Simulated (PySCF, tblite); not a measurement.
# C₅H₅GeNS: geometry, infrared bands and NMR shifts

Aim: predict the infrared bands and NMR shifts of C₅H₅GeNS (`N#[C][GeH2][c]1cccs1`).

Computed with tblite 0.8.0 and PySCF 2.14.0, with density-fitted response routines of our own, on a single molecule in the gas phase. Atoms are numbered from 0 throughout.

## (1) The molecule as given

13 atoms, charge 0, multiplicity 1; geometry from: force field or distance geometry start.

Bonds of the start (Å): N0–C1 1.15, C1–Ge2 1.92, Ge2–C3 1.93, C3–C4 1.35, C4–C5 1.34, C5–C6 1.35, C6–S7 1.85, S7–C3 1.87, Ge2–H8 1.55, Ge2–H9 1.56, C4–H10 1.12, C5–H11 1.11, C6–H12 1.09.

## (2) Optimising the geometry with GFN2-xTB

Job settings and geometry (Å):

```
{"job": {"kind": "relax", "xc": "GFN2-xTB", "basis": "xTB"}, "charge": 0, "multiplicity": 1}
N      3.295000     1.999000    -0.652900
C      2.767600     1.053900    -0.254600
Ge     1.947000    -0.549600     0.409700
C      0.027500    -0.382500     0.259800
C     -0.678000     0.398100    -0.585400
C     -2.016100     0.355800    -0.523100
C     -2.570600    -0.465700     0.399100
S     -1.199200    -1.309000     1.317100
H      2.484600    -1.766200    -0.383900
H      2.368400    -0.723100     1.899400
H     -0.138100     1.046800    -1.322200
H     -2.668200     0.968000    -1.187000
H     -3.624300    -0.624900     0.606200
```

Started as:

```sh
OMP_NUM_THREADS=1 python probes_run.py task.json out
```

This one command runs all jobs of the session in turn.

The program printed:

```text
step      E/eV     max force
  0    -577.93336    4.245
  1    -578.25285    3.341
  2    -578.28012    4.588
  3    -578.43526    0.847
  4    -578.45893    0.594
  5    -578.49362    1.106
  6    -578.51560    0.673
  7    -578.52965    0.364
  8    -578.53835    0.284
  9    -578.54292    0.197
 10    -578.54604    0.152
 11    -578.54871    0.145
 12    -578.55095    0.140
 13    -578.55231    0.119
 14    -578.55339    0.122
 15    -578.55482    0.118
 16    -578.55653    0.153
 17    -578.55797    0.131
 18    -578.55887    0.080
 19    -578.55951    0.067
 20    -578.56018    0.083
 21    -578.56087    0.091
 22    -578.56133    0.056
 23    -578.56154    0.039
 24    -578.56166    0.032
 25    -578.56179    0.042
 26    -578.56192    0.041
 27    -578.56200    0.024
 28    -578.56205    0.016
 29    -578.56208    0.017
 30    -578.56212    0.028
 31    -578.56218    0.032
 32    -578.56227    0.026
 33    -578.56236    0.025
 34    -578.56247    0.029
 35    -578.56258    0.034
 36    -578.56268    0.033
 37    -578.56278    0.023
 38    -578.56290    0.029
 39    -578.56308    0.038
 40    -578.56331    0.050
 41    -578.56349    0.041
 42    -578.56357    0.020
 43    -578.56362    0.020
 44    -578.56367    0.025
 45    -578.56375    0.030
 46    -578.56386    0.032
 47    -578.56395    0.020
 48    -578.56399    0.016
 49    -578.56402    0.014
 50    -578.56405    0.014
 51    -578.56409    0.015
 52    -578.56414    0.020
 53    -578.56420    0.025
 54    -578.56428    0.028
 55    -578.56440    0.038
 56    -578.56455    0.038
 57    -578.56472    0.038
 58    -578.56492    0.035
 59    -578.56521    0.053
 60    -578.56561    0.074
 61    -578.56604    0.076
 62    -578.56636    0.044
 63    -578.56654    0.038
 64    -578.56668    0.046
 65    -578.56679    0.037
 66    -578.56696    0.057
 67    -578.56714    0.058
 68    -578.56728    0.037
 69    -578.56741    0.036
 70    -578.56758    0.057
 71    -578.56772    0.054
 72    -578.56778    0.027
 73    -578.56782    0.019
 74    -578.56785    0.029
 75    -578.56791    0.054
 76    -578.56804    0.080
 77    -578.56827    0.095
 78    -578.56853    0.071
 79    -578.56870    0.025
 80    -578.56879    0.039
 81    -578.56887    0.054
 82    -578.56898    0.061
 83    -578.56921    0.051
 84    -578.56940    0.035
 85    -578.56949    0.022
 86    -578.56955    0.024
 87    -578.56963    0.036
 88    -578.56973    0.023
 89    -578.56985    0.026
 90    -578.56997    0.035
 91    -578.57008    0.045
 92    -578.57018    0.051
 93    -578.57026    0.028
 94    -578.57030    0.016
 95    -578.57032    0.017
 96    -578.57035    0.025
 97    -578.57038    0.021
 98    -578.57040    0.029
 99    -578.57041    0.005
```

Along the way: (not every step is listed)

```tsv
step	energy from step 0 (eV)	largest force (eV/Å)
0	0.0000	4.2446
1	-0.3195	3.3407
2	-0.3468	4.5882
3	-0.5019	0.8467
4	-0.5256	0.5936
5	-0.5603	1.1062
6	-0.5822	0.6735
7	-0.5963	0.3641
8	-0.6050	0.2839
16	-0.6232	0.1528
24	-0.6283	0.0321
32	-0.6289	0.0256
40	-0.6300	0.0502
48	-0.6306	0.0163
56	-0.6312	0.0384
64	-0.6333	0.0463
72	-0.6344	0.0266
80	-0.6354	0.0389
88	-0.6364	0.0228
94	-0.6369	0.0163
95	-0.6370	0.0172
96	-0.6370	0.0247
97	-0.6370	0.0210
98	-0.6370	0.0294
99	-0.6371	0.0054
```

Distances of close pairs at the start and the end, largest changes first:

```tsv
bond	before (Å)	after (Å)	change (Å)
C6–S7	1.853	1.715	-0.138
C3–S7	1.866	1.732	-0.134
C4–C5	1.340	1.410	+0.070
Ge2–H9	1.558	1.500	-0.058
Ge2–H8	1.549	1.500	-0.049
C4–H10	1.120	1.077	-0.043
C5–H11	1.114	1.075	-0.039
C3–C4	1.350	1.365	+0.015
```

The final coordinates are the input of the step that follows.

## (3) Harmonic vibrations with GFN2-xTB

Job settings and geometry (Å):

```
{"job": {"kind": "ir", "xc": "GFN2-xTB", "basis": "xTB"}, "charge": 0, "multiplicity": 1}
N      3.262124     1.694020    -1.023899
C      2.754015     0.852285    -0.437928
Ge     1.891383    -0.550070     0.536110
C     -0.004891    -0.336118     0.245820
C     -0.654581     0.616696    -0.484461
C     -2.056311     0.461080    -0.476760
C     -2.455498    -0.607806     0.258405
S     -1.130401    -1.444214     0.955460
H      2.422605    -1.847338     0.003249
H      2.288621    -0.395051     1.974114
H     -0.136528     1.402613    -1.008765
H     -2.733271     1.115828    -0.995878
H     -3.451657    -0.961440     0.436806
```

The program printed:

```text
mode    cm-1     km/mol
  1      22.6      2.73
  2      61.7      4.97
  3     133.7      0.48
  4     167.2      2.70
  5     251.6      9.48
  6     290.8     11.54
  7     342.4      8.38
  8     394.1      6.28
  9     471.5     72.81
 10     481.7     24.29
 11     531.1      3.97
 12     620.4      0.05
 13     623.4      3.66
 14     670.9    293.48
 15     734.0      7.48
 16     747.2     15.61
 17     815.5      4.31
 18     819.2    157.20
 19     848.7     18.87
 20     850.7      0.22
 21     942.1     42.17
 22    1074.0      0.53
 23    1088.5      2.53
 24    1180.6      4.68
 25    1327.1      1.82
 26    1430.3     25.32
 27    1532.0     10.33
 28    1986.9    200.72
 29    2030.5    370.35
 30    2340.1     36.56
 31    3101.8     10.77
 32    3129.5     16.86
 33    3162.9      6.77
```

Which atoms move in the most intense modes:

```tsv
cm⁻¹	km/mol	atoms
472	72.8	H9 24 %, H8 24 %, C3 18 %, C1 11 %
671	293.5	H9 47 %, H8 46 %
819	157.2	H8 49 %, H9 49 %
942	42.2	C3 69 %
1430	25.3	C4 32 %, C5 29 %, C3 22 %, C6 15 %
1987	200.7	H9 51 %, H8 48 %
2030	370.4	H8 51 %, H9 47 %
2340	36.6	C1 57 %, N0 43 %
```

## (4) NMR shieldings: PBE0/pcSseg-1

Same as in step 3 but for these lines:

```diff
@@ -1,2 +1,2 @@
-{"job": {"kind": "ir", "xc": "GFN2-xTB", "basis": "xTB"}, "charge": 0, "multiplicity": 1}
+{"job": {"kind": "nmr", "xc": "PBE0", "basis": "pcSseg-1"}, "charge": 0, "multiplicity": 1}
 N      3.262124     1.694020    -1.023899
```

Method: GIAO PBE0/pcSseg-1 NMR shielding, non-relativistic, gas phase.

The program printed:

```text
coarse grid: 57112 points
cycle   1  E = -2722.3953356739  dE =  6.753e-01  |g| = 9.773e-01  |ddm| = 3.882e+00
cycle   2  E = -2722.2100215242  dE =  1.853e-01  |g| = 1.302e+00  |ddm| = 1.370e+00
cycle   3  E = -2722.4589249186  dE = -2.489e-01  |g| = 4.097e-01  |ddm| = 1.059e+00
cycle   4  E = -2722.4943852163  dE = -3.546e-02  |g| = 8.787e-02  |ddm| = 2.655e-01
cycle   5  E = -2722.4954028907  dE = -1.018e-03  |g| = 3.547e-02  |ddm| = 9.204e-02
cycle   6  E = -2722.4957565662  dE = -3.537e-04  |g| = 6.121e-03  |ddm| = 4.558e-02
cycle   7  E = -2722.4957638140  dE = -7.248e-06  |g| = 2.200e-03  |ddm| = 6.852e-03
final grid: 118680 points
cycle   8  E = -2722.4957628716  dE =  1.612e-06  |g| = 3.352e-03  |ddm| = 5.197e-03
cycle   9  E = -2722.4957582799  dE =  4.592e-06  |g| = 5.389e-03  |ddm| = 7.420e-03
cycle  10  E = -2722.4957656613  dE = -7.381e-06  |g| = 4.982e-04  |ddm| = 4.628e-03
cycle  11  E = -2722.4957657271  dE = -6.573e-08  |g| = 5.324e-05  |ddm| = 5.195e-04
cycle  12  E = -2722.4957657277  dE = -6.034e-10  |g| = 1.458e-05  |ddm| = 5.293e-05
converged SCF energy = -2722.4957657277

GIAO shielding tensors (ppm)
atom      isotropic    diamagn.    paramagn.     s11        s22        s33       span
  0 N      -98.877     337.419    -436.296   -303.293   -300.267    306.927    610.220
  1 C       66.073     263.077    -197.004    -48.687    -44.223    291.130    339.817
  2 Ge    1537.350    2752.029   -1214.678   1481.791   1509.353   1620.907    139.116
  3 C       54.899     265.572    -210.673    -23.360     42.353    145.706    169.066
  4 C       44.133     251.755    -207.622    -43.799     31.446    144.750    188.549
  5 C       54.670     253.220    -198.549    -27.210     38.257    152.963    180.173
  6 C       43.860     262.486    -218.626    -47.154     36.760    141.973    189.127
  7 S      250.555    1057.501    -806.946     82.305    274.839    394.520    312.215
  8 H       26.725      26.521       0.204     19.438     22.297     38.439     19.001
  9 H       26.719      26.516       0.203     19.459     22.256     38.442     18.984
 10 H       23.870      33.555      -9.685     19.431     23.908     28.272      8.841
 11 H       24.247      30.797      -6.549     20.929     24.882     26.931      6.002
 12 H       24.019      30.639      -6.620     21.096     23.632     27.329      6.233
```

Wall time 57 s (1 thread of Arm Neoverse N1, shared host); peak memory 0.79 GiB.

Shifts follow as δ = σ(reference) − σ, with reference shieldings (ppm) from runs at the same level and on the same kind of geometry: 1H TMS 31.72, 13C TMS 186.9, 15N NH3 267.7, 33S CS2 504, 73Ge GeMe4 1331. The references are single molecules in the gas phase, so shifts against H2O, NH3, PH3, H3PO4 or CFCl3 are not on the usual liquid scales and can be off by tens of ppm. Atoms listed in one row are averaged.

```tsv
atoms	environment	σ (ppm)	δ (ppm)
C6	aromatic CH next to the ring sulfur	43.9	143.1
C4	aromatic CH	44.1	142.8
C5	aromatic CH	54.7	132.3
C3	substituted aromatic carbon next to the ring sulfur	54.9	132.0
C1	nitrile carbon	66.1	120.9
H10	hydrogen on an aromatic CH	23.87	7.85
H12	hydrogen on an aromatic CH next to the ring sulfur	24.02	7.70
H11	hydrogen on an aromatic CH	24.25	7.47
H8, H9	hydrogen on a germanium bonded to 2 C	26.72	5.00
N0	nitrile nitrogen	-98.9	366.6
Ge2	germanium bonded to 2 C, 2 H	1537	-206
S7	aromatic ring sulfur	251	253
```

Charges from the same density, by scheme (e):

```tsv
atoms	Mulliken	IAO	Hirshfeld	ESP fit
N0	-0.23	-0.20	-0.20	-0.39
C1	-0.18	-0.13	-0.03	0.18
Ge2	0.73	0.67	0.38	0.32
C3	-0.68	-0.42	-0.13	-0.21
C4	-0.01	-0.16	-0.07	-0.05
C5	-0.04	-0.18	-0.07	-0.24
C6	-0.27	-0.31	-0.07	-0.22
S7	0.29	0.35	0.11	0.08
```

Mayer bond orders: N0–C1 2.95, C1–Ge2 0.78, Ge2–C3 0.80, C3–C4 1.57, C4–C5 1.29, C5–C6 1.58, C6–S7 1.19, S7–C3 1.15.

Ring of atoms C3, C4, C5, C6, S7: NICS(0) -12.5, NICS(1) -11.8, NICS(1)zz -27.9 ppm (means of both faces).

## (5) Summary of results

| quantity | value |
| --- | --- |
| strongest single infrared mode (GFN2-xTB) | 2030 cm⁻¹, 370 km/mol |
| zero-point energy (GFN2-xTB) | 48.9 kcal/mol |
| 13C shifts against TMS (PBE0/pcSseg-1) | 143.1, 142.8, 132.3, 132.0, 120.9 ppm |
| 1H shifts against TMS (PBE0/pcSseg-1, means over atoms taken as alike) | 7.85, 7.70, 7.47, 5.00 ppm |
| 15N shifts against NH3 (PBE0/pcSseg-1) | 366.6 ppm |
| 73Ge shifts against GeMe4 (PBE0/pcSseg-1) | -206 ppm |
| 33S shifts against CS2 (PBE0/pcSseg-1) | 253 ppm |

In words: The optimisation took 99 steps and gained 0.637 eV; among the close pairs (by a distance rule), C6–S7 changed most, from 1.853 to 1.715 Å. All 33 modes are real, so the xTB geometry is a minimum. The strongest single mode, at 2030 cm⁻¹, moves mainly H8 and H9. GFN2-xTB is a fitted tight-binding method: band positions and strengths are rough. Its intensities can rank the bands wrongly. At PBE0/pcSseg-1: The widest tensor belongs to N0: span 610 ppm, with a paramagnetic part of -436 ppm. NICS(1)zz of -28 ppm above the planar ring from C3 marks a diatropic (aromatic) ring current. Spin-orbit coupling is left out, which matters for shieldings and couplings at and beside the heavy atoms.
